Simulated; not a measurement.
**BeZn2Te3: properties of a relaxed candidate**

This session takes a relaxed cell of BeZn2Te3 and sets out to get its elastic tensor, locate the band edges and the effective masses and see how the gap depends on the functional.

Computed with an electronic-structure code (DFT PBE, scalar-relativistic, plane waves, PAW, unless a step names another level, unless a step's input says otherwise).

1 further run of the same task is left out (it didn't finish).

### Step 1. The system as given

The structure is trigonal, space group P3m1 (No. 156). The conventional cell has a = 4.251 Å, b = 4.251 Å, c = 10.434 Å, α = 90.00°, β = 90.00°, γ = 120.00°. Around Be (site symmetry 3m) lie 4 Te at 2.45 to 2.56 Å. Zn (site symmetry 3m) has 4 Te at 2.64 to 2.66 Å as nearest neighbours. Zn (site symmetry 3m) is surrounded by 4 Te at 2.64 to 2.67 Å. Te (site symmetry 3m) is surrounded by 1 Be at 2.45 Å and 3 Zn at 2.64 Å. Te (site symmetry 3m) has 4 Zn at 2.64 to 2.66 Å as nearest neighbours. Around Te (site symmetry 3m) lie 3 Be at 2.56 Å and 1 Zn at 2.67 Å.

Coordinates:

```
Be Zn Te
1.0
     4.25084    0.00000    0.00000
    -2.12542    3.68133    0.00000
     0.00000    0.00000   10.43358
Be Zn Te
1 2 3
Direct
  0.00000 0.00000 0.00053
  0.66667 0.33333 0.32743
  0.33333 0.66667 0.67464
  0.00000 0.00000 0.23506
  0.66667 0.33333 0.58200
  0.33333 0.66667 0.93034
```

The cell was relaxed beforehand at this level, from a generated guess; it is a trial structure. At a tolerance of 0.02 Å it has space group P3m1 (No. 156); it has 27.21 Å³/atom, an uncorrected energy of -0.40 eV/atom over the elements and, on its mesh, gap 1.61 eV.

### Step 2. Elastic constants, atoms relaxed

Contents of input.yaml:

```yaml
crystal:
  lattice:
    - [4.2506068052, 0.0, 0.0]
    - [-2.1253034026, 3.6811334748, 0.0]
    - [0.0, 0.0, 10.4345633206]
  atoms:
    - { symbol: Be, position: [0.0, 0.0, 0.0005344141] }
    - { symbol: Zn, position: [0.6666666667, 0.3333333333, 0.3274354584] }
    - { symbol: Zn, position: [0.3333333333, 0.6666666667, 0.674647668] }
    - { symbol: Te, position: [0.0, 0.0, 0.2350748648] }
    - { symbol: Te, position: [0.6666666667, 0.3333333333, 0.5819957044] }
    - { symbol: Te, position: [0.3333333333, 0.6666666667, 0.9303118901] }
basis:
  ecutwfc: 420
kpoints:
  mp_grid: { grid: [6, 6, 4] }
hamiltonian:
  xc: pbe
scf:
  occupations: { method: fixed }
output:
  forces: true
  stress: true
  eigenvalues: true
  polarization: {}
elastic:
  mode: relaxed_ion
  stencil: two_point
```

On the command line:

```
$ dft run input.yaml --threads 1 --pin off --max-ram 2560MiB --backend cpu --events-out ev --progress --plain --runs-dir out
```

What it wrote:

```text
Warning: RAYON_NUM_THREADS=1 ignored (pool sized by the plan → 1); use --threads N
Engine: dft, x86_64-unknown-linux-gnu
Pseudopotentials: kind: paw
Pseudopotential: Be, paw, valence charge 2, recommended cutoff 420 eV (normal), Be.paw
Pseudopotential: Zn, paw, valence charge 12, recommended cutoff 420 eV (normal), Zn.paw
Pseudopotential: Te, paw, valence charge 16, recommended cutoff 420 eV (normal), Te.paw
Functional definition: PBE
  parameter kappa = 0.804
  parameter beta = 0.06672455060314922
  exchange = pbe_x(kappa = kappa, mu = beta*pi^2/3)
  correlation = pbe_c(beta = beta)
Crystal: 6 atoms, lattice volume = 163.270 Å³
Basis set: ecut = 420 eV, 3185 PW (Γ), exchange–correlation on 60×60×144 points (8 copies of the dense FFT grid, shifted against one another)
Bands: 45, of which v1, the nominal top of the filled ones, is band 37 counted from 1 (36 counted from 0)
Symmetry: 6 space group operations
Space group: P3m1 (ITA 156), of the structure as read, at distance tolerance 5.5e-5 Å
k-points: 24 of 144 (time reversal used)
Non-local potential: Be, projectors of the file, l = 0: 2, l = 1: 2, l = 2: 1
Non-local potential: Zn, projectors of the file, l = 0: 2, l = 1: 2, l = 2: 3, l = 3: 1
Non-local potential: Te, projectors of the file, l = 0: 2, l = 1: 2, l = 2: 2, l = 3: 2
PAW form: soft (Blöchl's): semilocal exchange-correlation on the pseudo side does not see the compensation charge
PAW one-centre angular grid: Be, 110 points (default); XC on 64 Gauss nodes
PAW one-centre angular grid: Zn, 590 points (default); XC on 64 Gauss nodes
PAW one-centre angular grid: Te, 590 points (default); XC on 64 Gauss nodes
Initial density: superposition of atomic densities (neutral atoms: chi_scale 0, normalization atom), corrected by the library's trained network
Initial wavefunctions: pseudopotential atomic-orbital guess
Functional: x = pbe(κ = 0.804, μ = 0.2195149727645171), c = pbe(β = 0.06672455060314922)
SCF iter   1: F=—  HF=-27673.108134 eV  |F-HF|=—  |Δ(HF+E_count)|=         —  Δρ=9.15e-4  dr2=6.68e-3  ethr=1.77e-3  ⟨swp⟩=5.5  Hψ=4258  notcnv=0  defer=130
preconditioner: auto → Resta (q_TF=auto, 2.391 Å⁻¹)  ε∞=4.9  [insulator: Δε(μ)=1.597 eV  Ē_g=9.761 eV  n_scr=36 (ndim 8)  ℏωp=19.3 eV  f_vac=0.073  ε∞_Penn≈4.9]
SCF iter   2: F=—  HF=-27673.106035 eV  |F-HF|=—  |Δ(HF+E_count)|=   2.10e-3  Δρ=5.74e-4  dr2=2.50e-3  ethr=9.02e-6  ⟨swp⟩=3.2  Hψ=2261  notcnv=0  defer=143
SCF iter   3: F=—  HF=-27673.105644 eV  |F-HF|=—  |Δ(HF+E_count)|=   3.91e-4  Δρ=2.60e-4  dr2=2.35e-4  ethr=3.38e-6  ⟨swp⟩=2.7  Hψ=1604  notcnv=0  defer=144
SCF iter   4: F=—  HF=-27673.105578 eV  |F-HF|=—  |Δ(HF+E_count)|=   6.64e-5  Δρ=1.33e-4  dr2=6.48e-5  ethr=3.17e-7  ⟨swp⟩=2.5  Hψ=1717  notcnv=0  defer=143
SCF iter   5: F=—  HF=-27673.105548 eV  |F-HF|=—  |Δ(HF+E_count)|=   2.93e-5  Δρ=1.28e-4  dr2=1.88e-5  ethr=8.76e-8  ⟨swp⟩=2.5  Hψ=1706  notcnv=0  defer=114
SCF iter   6: F=—  HF=-27673.105543 eV  |F-HF|=—  |Δ(HF+E_count)|=   5.58e-6  Δρ=3.52e-5  dr2=2.50e-6  ethr=2.54e-8  ⟨swp⟩=2.0  Hψ=1478  notcnv=0  defer=88
SCF iter   7: F=—  HF=-27673.105545 eV  |F-HF|=—  |Δ(HF+E_count)|=   1.86e-6  Δρ=9.58e-6  dr2=2.39e-7  ethr=3.37e-9  ⟨swp⟩=2.0  Hψ=1552  notcnv=0  defer=75
SCF iter   8: F=—  HF=-27673.105545 eV  |F-HF|=—  |Δ(HF+E_count)|=   3.51e-7  Δρ=2.54e-6  dr2=1.30e-8  ethr=3.23e-10  ⟨swp⟩=2.0  Hψ=1546  notcnv=0  defer=75
SCF iter   9: F=—  HF=-27673.105545 eV  |F-HF|=—  |Δ(HF+E_count)|=   2.48e-8  Δρ=2.12e-6  dr2=5.16e-9  ethr=1.75e-11  ⟨swp⟩=2.0  Hψ=1788  notcnv=0  defer=75
SCF iter  10: F=—  HF=-27673.105545 eV  |F-HF|=—  |Δ(HF+E_count)|=   1.20e-9  Δρ=7.41e-7  dr2=6.90e-10  ethr=6.97e-12  ⟨swp⟩=2.0  Hψ=1482  notcnv=0  defer=75
SCF iter  11: F=—  HF=-27673.105545 eV  |F-HF|=—  |Δ(HF+E_count)|=  3.86e-10  Δρ=2.09e-7  dr2=9.74e-11  ethr=9.32e-13 (applied; sched 1.00e-12)  ⟨swp⟩=2.0  Hψ=1506  notcnv=0  defer=75
SCF iter  12: F=—  HF=-27673.105545 eV  |F-HF|=—  |Δ(HF+E_count)|=  1.75e-10  Δρ=5.15e-8  dr2=8.01e-12  ethr=1.32e-13 (applied; sched 1.00e-12)  ⟨swp⟩=2.0  Hψ=1548  notcnv=0  defer=75
SCF iter  13: F=—  HF=-27673.105545 eV  |F-HF|=—  |Δ(HF+E_count)|=  7.28e-12  Δρ=2.06e-8  dr2=8.20e-13  ethr=1.08e-14 (applied; sched 1.00e-12)  ⟨swp⟩=2.0  Hψ=1548  notcnv=0  defer=75
SCF iter  14: F=-27673.105545 eV  HF=-27673.105545 eV  |F-HF|=0.00e0  |Δ(HF+E_count)|=    0.00e0  Δρ=5.40e-9  dr2=8.57e-14  ethr=1.00e-12  ⟨swp⟩=12.2  Hψ=6720  notcnv=0
SCF 1 converged in 14 iterations: F = -27673.105545 eV  dr2 = 8.57e-14
relax step   1: F+E_penalty+E_count = -27673.10554513 eV  Δ(F+E_penalty+E_count) = +0.000e0 eV  max|allowed force component| = 5.133e-4 eV/Å  Δτ_max = 0.0000 Å  (14 SCF iters, accepted)
Initial density: handed on by an earlier stage of this run
Initial wavefunctions: pseudopotential atomic-orbital guess (no wavefunctions were taken with the density)
iter 1 solved again at ethr=1.30e-6 eV; its pass at ethr=3.10e-3 eV (dr2=9.61e-4 eV) is discarded
SCF iter   1: F=—  HF=-27673.105609 eV  |F-HF|=—  |Δ(HF+E_count)|=         —  Δρ=2.49e-4  dr2=1.15e-4  ethr=1.30e-6  ⟨swp⟩=3.2  Hψ=6318  notcnv=0  defer=142
preconditioner: auto → Resta (q_TF=auto, 2.391 Å⁻¹)  ε∞=4.9  [insulator: Δε(μ)=1.606 eV  Ē_g=9.781 eV  n_scr=36 (ndim 8)  ℏωp=19.3 eV  f_vac=0.071  ε∞_Penn≈4.9]
SCF iter   2: F=—  HF=-27673.105577 eV  |F-HF|=—  |Δ(HF+E_count)|=   3.26e-5  Δρ=7.60e-5  dr2=1.01e-5  ethr=1.56e-7  ⟨swp⟩=2.0  Hψ=1901  notcnv=0  defer=138
SCF iter   3: F=—  HF=-27673.105543 eV  |F-HF|=—  |Δ(HF+E_count)|=   3.32e-5  Δρ=9.93e-6  dr2=1.61e-7  ethr=1.36e-8  ⟨swp⟩=2.0  Hψ=1909  notcnv=0  defer=114
SCF iter   4: F=—  HF=-27673.105545 eV  |F-HF|=—  |Δ(HF+E_count)|=   1.79e-6  Δρ=7.80e-6  dr2=6.63e-8  ethr=2.17e-10  ⟨swp⟩=2.0  Hψ=1913  notcnv=0  defer=92
SCF iter   5: F=—  HF=-27673.105545 eV  |F-HF|=—  |Δ(HF+E_count)|=   2.81e-8  Δρ=2.66e-6  dr2=1.02e-8  ethr=8.96e-11  ⟨swp⟩=2.0  Hψ=1484  notcnv=0  defer=92
SCF iter   6: F=—  HF=-27673.105545 eV  |F-HF|=—  |Δ(HF+E_count)|=  6.88e-10  Δρ=6.81e-7  dr2=1.60e-9  ethr=1.38e-11  ⟨swp⟩=2.0  Hψ=1409  notcnv=0  defer=92
SCF iter   7: F=—  HF=-27673.105545 eV  |F-HF|=—  |Δ(HF+E_count)|=  4.33e-10  Δρ=2.49e-7  dr2=1.82e-10  ethr=2.16e-12  ⟨swp⟩=2.0  Hψ=1337  notcnv=0  defer=92
SCF iter   8: F=—  HF=-27673.105545 eV  |F-HF|=—  |Δ(HF+E_count)|=  1.75e-10  Δρ=1.40e-7  dr2=2.21e-11  ethr=2.46e-13 (applied; sched 1.00e-12)  ⟨swp⟩=2.0  Hψ=1549  notcnv=0  defer=92
SCF iter   9: F=—  HF=-27673.105545 eV  |F-HF|=—  |Δ(HF+E_count)|=    0.00e0  Δρ=7.87e-8  dr2=7.83e-12  ethr=2.99e-14 (applied; sched 1.00e-12)  ⟨swp⟩=2.0  Hψ=1523  notcnv=0  defer=92
SCF iter  10: F=—  HF=-27673.105545 eV  |F-HF|=—  |Δ(HF+E_count)|=  1.09e-11  Δρ=2.71e-8  dr2=1.20e-12  ethr=1.06e-14 (applied; sched 1.00e-12)  ⟨swp⟩=2.0  Hψ=1449  notcnv=0  defer=92
SCF iter  11: F=-27673.105545 eV  HF=-27673.105545 eV  |F-HF|=1.09e-11  |Δ(HF+E_count)|=  3.64e-12  Δρ=5.88e-9  dr2=7.46e-14  ethr=1.00e-12  ⟨swp⟩=3.1  Hψ=4133  notcnv=0
SCF 2 converged in 11 iterations: F = -27673.105545 eV  dr2 = 7.46e-14
relax step   2: F+E_penalty+E_count = -27673.10554515 eV  Δ(F+E_penalty+E_count) = -1.602e-8 eV  max|allowed force component| = 4.143e-4 eV/Å  Δτ_max = 0.0001 Å  (11 SCF iters, accepted)
Initial wavefunctions: those handed on with the density
iter 1 solved again at ethr=3.21e-11 eV; its pass at ethr=3.10e-3 eV (dr2=2.37e-8 eV) is discarded
SCF iter   1: F=—  HF=-27673.105577 eV  |F-HF|=—  |Δ(HF+E_count)|=         —  Δρ=2.31e-6  dr2=1.10e-8  ethr=3.21e-11  ⟨swp⟩=3.0  Hψ=4809  notcnv=0  defer=79
preconditioner: auto → Resta (q_TF=auto, 2.391 Å⁻¹)  ε∞=4.9  [insulator: Δε(μ)=1.606 eV  Ē_g=9.764 eV  n_scr=36 (ndim 8)  ℏωp=19.3 eV  f_vac=0.071  ε∞_Penn≈4.9]
SCF iter   2: F=—  HF=-27673.105545 eV  |F-HF|=—  |Δ(HF+E_count)|=   3.18e-5  Δρ=1.22e-6  dr2=3.86e-9  ethr=1.49e-11  ⟨swp⟩=2.9  Hψ=1972  notcnv=0  defer=79
SCF iter   3: F=—  HF=-27673.105545 eV  |F-HF|=—  |Δ(HF+E_count)|=  5.35e-10  Δρ=4.93e-7  dr2=6.13e-10  ethr=5.22e-12  ⟨swp⟩=2.0  Hψ=1195  notcnv=0  defer=79
SCF iter   4: F=—  HF=-27673.105545 eV  |F-HF|=—  |Δ(HF+E_count)|=  5.82e-11  Δρ=2.10e-7  dr2=9.13e-11  ethr=8.28e-13 (applied; sched 1.00e-12)  ⟨swp⟩=2.0  Hψ=1479  notcnv=0  defer=79
SCF iter   5: F=—  HF=-27673.105545 eV  |F-HF|=—  |Δ(HF+E_count)|=  2.55e-11  Δρ=2.13e-7  dr2=4.95e-11  ethr=1.23e-13 (applied; sched 1.00e-12)  ⟨swp⟩=2.0  Hψ=1530  notcnv=0  defer=79
SCF iter   6: F=—  HF=-27673.105545 eV  |F-HF|=—  |Δ(HF+E_count)|=  2.91e-11  Δρ=5.75e-8  dr2=5.48e-12  ethr=6.68e-14 (applied; sched 1.00e-12)  ⟨swp⟩=2.0  Hψ=1474  notcnv=0  defer=79
SCF iter   7: F=—  HF=-27673.105545 eV  |F-HF|=—  |Δ(HF+E_count)|=  3.64e-12  Δρ=1.14e-8  dr2=2.70e-13  ethr=7.40e-15 (applied; sched 1.00e-12)  ⟨swp⟩=2.0  Hψ=1546  notcnv=0  defer=79
SCF iter   8: F=-27673.105545 eV  HF=-27673.105545 eV  |F-HF|=0.00e0  |Δ(HF+E_count)|=  7.28e-12  Δρ=3.19e-9  dr2=2.23e-14  ethr=1.00e-12  ⟨swp⟩=4.6  Hψ=3505  notcnv=0
SCF 3 converged in 8 iterations: F = -27673.105545 eV  dr2 = 2.23e-14
relax step   3: F+E_penalty+E_count = -27673.10554517 eV  Δ(F+E_penalty+E_count) = -1.872e-8 eV  max|allowed force component| = 1.266e-4 eV/Å  Δτ_max = 0.0001 Å  (8 SCF iters, accepted)
[... from here on, the SCF cycles and remarks between the steps are left out ...]
relax step   4: F+E_penalty+E_count = -27673.10554517 eV  Δ(F+E_penalty+E_count) = -1.499e-9 eV  max|allowed force component| = 2.190e-5 eV/Å  Δτ_max = 0.0000 Å  (8 SCF iters, accepted)
relax step   1: F+E_penalty+E_count = -27673.10532996 eV  Δ(F+E_penalty+E_count) = +0.000e0 eV  max|allowed force component| = 9.289e-3 eV/Å  Δτ_max = 0.0000 Å  (14 SCF iters, accepted)
relax step   2: F+E_penalty+E_count = -27673.10535456 eV  Δ(F+E_penalty+E_count) = -2.460e-5 eV  max|allowed force component| = 2.477e-3 eV/Å  Δτ_max = 0.0016 Å  (11 SCF iters, accepted)
relax step   3: F+E_penalty+E_count = -27673.10535521 eV  Δ(F+E_penalty+E_count) = -6.485e-7 eV  max|allowed force component| = 3.643e-3 eV/Å  Δτ_max = 0.0009 Å  (11 SCF iters, accepted)
relax step   4: F+E_penalty+E_count = -27673.10535663 eV  Δ(F+E_penalty+E_count) = -1.417e-6 eV  max|allowed force component| = 8.596e-5 eV/Å  Δτ_max = 0.0004 Å  (10 SCF iters, accepted)
relax step   5: F+E_penalty+E_count = -27673.10535663 eV  Δ(F+E_penalty+E_count) = -8.149e-10 eV  max|allowed force component| = 2.311e-5 eV/Å  Δτ_max = 0.0000 Å  (7 SCF iters, accepted)
relax step   1: F+E_penalty+E_count = -27673.10532925 eV  Δ(F+E_penalty+E_count) = +0.000e0 eV  max|allowed force component| = 9.063e-3 eV/Å  Δτ_max = 0.0000 Å  (14 SCF iters, accepted)
relax step   2: F+E_penalty+E_count = -27673.10535268 eV  Δ(F+E_penalty+E_count) = -2.343e-5 eV  max|allowed force component| = 2.676e-3 eV/Å  Δτ_max = 0.0016 Å  (11 SCF iters, accepted)
relax step   3: F+E_penalty+E_count = -27673.10535344 eV  Δ(F+E_penalty+E_count) = -7.598e-7 eV  max|allowed force component| = 3.759e-3 eV/Å  Δτ_max = 0.0010 Å  (11 SCF iters, accepted)
relax step   4: F+E_penalty+E_count = -27673.10535496 eV  Δ(F+E_penalty+E_count) = -1.516e-6 eV  max|allowed force component| = 9.213e-5 eV/Å  Δτ_max = 0.0005 Å  (10 SCF iters, accepted)
relax step   5: F+E_penalty+E_count = -27673.10535495 eV  Δ(F+E_penalty+E_count) = +1.844e-9 eV  max|allowed force component| = 1.505e-4 eV/Å  Δτ_max = 0.0000 Å  (8 SCF iters, rejected (line search))
relax step   6: F+E_penalty+E_count = -27673.10535496 eV  Δ(F+E_penalty+E_count) = -1.030e-9 eV  max|allowed force component| = 2.525e-6 eV/Å  Δτ_max = 0.0000 Å  (7 SCF iters, accepted)
relax step   1: F+E_penalty+E_count = -27673.10529788 eV  Δ(F+E_penalty+E_count) = +0.000e0 eV  max|allowed force component| = 1.154e-2 eV/Å  Δτ_max = 0.0000 Å  (14 SCF iters, accepted)
relax step   2: F+E_penalty+E_count = -27673.10531900 eV  Δ(F+E_penalty+E_count) = -2.112e-5 eV  max|allowed force component| = 9.917e-3 eV/Å  Δτ_max = 0.0023 Å  (11 SCF iters, accepted)
relax step   3: F+E_penalty+E_count = -27673.10532818 eV  Δ(F+E_penalty+E_count) = -9.179e-6 eV  max|allowed force component| = 4.239e-3 eV/Å  Δτ_max = 0.0015 Å  (11 SCF iters, accepted)
relax step   4: F+E_penalty+E_count = -27673.10533039 eV  Δ(F+E_penalty+E_count) = -2.207e-6 eV  max|allowed force component| = 4.587e-4 eV/Å  Δτ_max = 0.0006 Å  (10 SCF iters, accepted)
relax step   5: F+E_penalty+E_count = -27673.10533041 eV  Δ(F+E_penalty+E_count) = -1.965e-8 eV  max|allowed force component| = 9.861e-5 eV/Å  Δτ_max = 0.0001 Å  (8 SCF iters, accepted)
relax step   6: F+E_penalty+E_count = -27673.10533041 eV  Δ(F+E_penalty+E_count) = -8.149e-10 eV  max|allowed force component| = 1.341e-5 eV/Å  Δτ_max = 0.0000 Å  (9 SCF iters, accepted)
relax step   1: F+E_penalty+E_count = -27673.10529832 eV  Δ(F+E_penalty+E_count) = +0.000e0 eV  max|allowed force component| = 1.103e-2 eV/Å  Δτ_max = 0.0000 Å  (14 SCF iters, accepted)
relax step   2: F+E_penalty+E_count = -27673.10531750 eV  Δ(F+E_penalty+E_count) = -1.918e-5 eV  max|allowed force component| = 9.880e-3 eV/Å  Δτ_max = 0.0023 Å  (11 SCF iters, accepted)
relax step   3: F+E_penalty+E_count = -27673.10532669 eV  Δ(F+E_penalty+E_count) = -9.186e-6 eV  max|allowed force component| = 4.058e-3 eV/Å  Δτ_max = 0.0015 Å  (11 SCF iters, accepted)
relax step   4: F+E_penalty+E_count = -27673.10532877 eV  Δ(F+E_penalty+E_count) = -2.079e-6 eV  max|allowed force component| = 4.711e-4 eV/Å  Δτ_max = 0.0006 Å  (10 SCF iters, accepted)
relax step   5: F+E_penalty+E_count = -27673.10532879 eV  Δ(F+E_penalty+E_count) = -2.098e-8 eV  max|allowed force component| = 9.396e-5 eV/Å  Δτ_max = 0.0001 Å  (8 SCF iters, accepted)
relax step   6: F+E_penalty+E_count = -27673.10532879 eV  Δ(F+E_penalty+E_count) = -7.058e-10 eV  max|allowed force component| = 1.486e-5 eV/Å  Δτ_max = 0.0000 Å  (7 SCF iters, accepted)
relax step   1: F+E_penalty+E_count = -27673.10547658 eV  Δ(F+E_penalty+E_count) = +0.000e0 eV  max|allowed force component| = 6.766e-3 eV/Å  Δτ_max = 0.0000 Å  (12 SCF iters, accepted)
relax step   2: F+E_penalty+E_count = -27673.10548546 eV  Δ(F+E_penalty+E_count) = -8.879e-6 eV  max|allowed force component| = 1.286e-3 eV/Å  Δτ_max = 0.0019 Å  (10 SCF iters, accepted)
relax step   3: F+E_penalty+E_count = -27673.10548572 eV  Δ(F+E_penalty+E_count) = -2.547e-7 eV  max|allowed force component| = 2.822e-4 eV/Å  Δτ_max = 0.0003 Å  (8 SCF iters, accepted)
relax step   4: F+E_penalty+E_count = -27673.10548573 eV  Δ(F+E_penalty+E_count) = -1.362e-8 eV  max|allowed force component| = 4.152e-5 eV/Å  Δτ_max = 0.0001 Å  (8 SCF iters, accepted)
relax step   1: F+E_penalty+E_count = -27673.10547715 eV  Δ(F+E_penalty+E_count) = +0.000e0 eV  max|allowed force component| = 6.818e-3 eV/Å  Δτ_max = 0.0000 Å  (12 SCF iters, accepted)
iter 1 solved again at ethr=5.76e-9 eV; its pass at ethr=3.10e-3 eV (dr2=4.26e-6 eV) is discarded
SCF iter   1: F=—  HF=-27673.105519 eV  |F-HF|=—  |Δ(HF+E_count)|=         —  Δρ=7.73e-5  dr2=4.36e-6  ethr=5.76e-9  ⟨swp⟩=3.0  Hψ=7470  notcnv=0  defer=254
SCF iter   2: F=—  HF=-27673.105486 eV  |F-HF|=—  |Δ(HF+E_count)|=   3.27e-5  Δρ=3.97e-5  dr2=1.20e-6  ethr=5.76e-9  ⟨swp⟩=2.0  Hψ=2355  notcnv=0  defer=255
SCF iter   3: F=—  HF=-27673.105486 eV  |F-HF|=—  |Δ(HF+E_count)|=   8.75e-8  Δρ=5.10e-6  dr2=4.57e-8  ethr=1.62e-9  ⟨swp⟩=2.0  Hψ=2517  notcnv=0  defer=256
SCF iter   4: F=—  HF=-27673.105486 eV  |F-HF|=—  |Δ(HF+E_count)|=   1.01e-8  Δρ=1.75e-6  dr2=3.99e-9  ethr=6.17e-11  ⟨swp⟩=2.0  Hψ=3000  notcnv=0  defer=256
SCF iter   5: F=—  HF=-27673.105486 eV  |F-HF|=—  |Δ(HF+E_count)|=  1.75e-10  Δρ=1.24e-6  dr2=1.58e-9  ethr=5.39e-12  ⟨swp⟩=2.0  Hψ=3012  notcnv=0  defer=256
SCF iter   6: F=—  HF=-27673.105486 eV  |F-HF|=—  |Δ(HF+E_count)|=  4.87e-10  Δρ=3.08e-7  dr2=1.62e-10  ethr=2.14e-12  ⟨swp⟩=2.0  Hψ=2874  notcnv=0  defer=256
SCF iter   7: F=—  HF=-27673.105486 eV  |F-HF|=—  |Δ(HF+E_count)|=  1.60e-10  Δρ=1.03e-7  dr2=2.26e-11  ethr=2.19e-13 (applied; sched 1.00e-12)  ⟨swp⟩=2.3  Hψ=3241  notcnv=0  defer=256
SCF iter   8: F=—  HF=-27673.105486 eV  |F-HF|=—  |Δ(HF+E_count)|=  2.91e-11  Δρ=2.96e-8  dr2=1.52e-12  ethr=3.06e-14 (applied; sched 1.00e-12)  ⟨swp⟩=2.0  Hψ=3023  notcnv=0  defer=256
SCF iter   9: F=—  HF=-27673.105486 eV  |F-HF|=—  |Δ(HF+E_count)|=    0.00e0  Δρ=2.94e-8  dr2=8.33e-13  ethr=2.05e-15 (applied; sched 1.00e-12)  ⟨swp⟩=2.0  Hψ=3023  notcnv=0  defer=256
SCF iter  10: F=-27673.105486 eV  HF=-27673.105486 eV  |F-HF|=7.28e-12  |Δ(HF+E_count)|=  7.28e-12  Δρ=3.93e-9  dr2=2.80e-14  ethr=1.00e-12  ⟨swp⟩=3.0  Hψ=7960  notcnv=0
SCF 39 converged in 10 iterations: F = -27673.105486 eV  dr2 = 2.80e-14
relax step   2: F+E_penalty+E_count = -27673.10548611 eV  Δ(F+E_penalty+E_count) = -8.962e-6 eV  max|allowed force component| = 1.300e-3 eV/Å  Δτ_max = 0.0019 Å  (10 SCF iters, accepted)
SCF iter   1: F=—  HF=-27673.105518 eV  |F-HF|=—  |Δ(HF+E_count)|=         —  Δρ=1.23e-5  dr2=1.39e-7  ethr=1.87e-9  ⟨swp⟩=5.0  Hψ=6992  notcnv=0  defer=282
SCF iter   2: F=—  HF=-27673.105486 eV  |F-HF|=—  |Δ(HF+E_count)|=   3.18e-5  Δρ=7.04e-6  dr2=4.86e-8  ethr=1.88e-10  ⟨swp⟩=2.0  Hψ=3485  notcnv=0  defer=282
SCF iter   3: F=—  HF=-27673.105486 eV  |F-HF|=—  |Δ(HF+E_count)|=   1.13e-9  Δρ=1.04e-6  dr2=2.23e-9  ethr=6.56e-11  ⟨swp⟩=2.5  Hψ=2625  notcnv=0  defer=282
SCF iter   4: F=—  HF=-27673.105486 eV  |F-HF|=—  |Δ(HF+E_count)|=  1.16e-10  Δρ=5.30e-7  dr2=3.52e-10  ethr=3.01e-12  ⟨swp⟩=2.0  Hψ=2947  notcnv=0  defer=282
Step cancelled. What follows is not a result of the run: it is the report of the last solve that finished, which converged after 10 SCF iterations.
Free energy (F): -27673.105486 eV
Harris-Foulkes:  -27673.105486 eV  (|F-HF|=7.28e-12)
Internal energy: -27673.105486 eV  (E = F + TS)
E sigma→0 (E₀):  -27673.105486 eV
Fermi energy:    6.813442 eV
--- Per-component energies (eV) ---
  E_band       = -830.967082
  E_kinetic    = 820.642530
  E_local      = -8438.170355  (includes V_loc(G=0)·N_el)
  E_nonlocal   = 301.348310
  E_hartree    = 4428.189259
  E_xc         = -664.946545
  E_vxc        = -434.501844  (∫ρ·V_xc dr)
  E_paw        = -17703.152682  (= ΣΔE_a)
  E_vpaw       = -1936.662972  (= ΣTr[D̂ρ^β])
  E_aug_tail   = -0.001269  (compensation charges beyond the density's cutoff)
  E_ewald      = -6417.014733
  E_smearing   = -0.000000  (= −TS)
  E_closure    = 0.000000  (closes the sum)
  Σ components = -27673.105486   (vs F -27673.105486, Δ=0.00e0)
--- Forces (eV/Å), atoms counted from 1 ---
  atom   1  Be    -0.00000000     0.00111923    -0.00000561
  atom   2  Zn    -0.00000000    -0.00021599    -0.00001359
  atom   3  Zn    -0.00000000     0.00069697     0.00000087
  atom   4  Te     0.00000000     0.00046258    -0.00002352
  atom   5  Te     0.00000000    -0.00076316     0.00000286
  atom   6  Te    -0.00000000    -0.00129961     0.00003911
  max |Σ_I F_I| component: 1.17e-7 eV/Å
End of that report.
Error: SIGTERM received: cancelled by the caller after 4 completed SCF iterations
```

Wall time 29 min (1 thread of AMD EPYC (Zen 3), shared host).

Time ran out before the run ended; nothing from it is used below.

(Continued in part 2 of 2.)
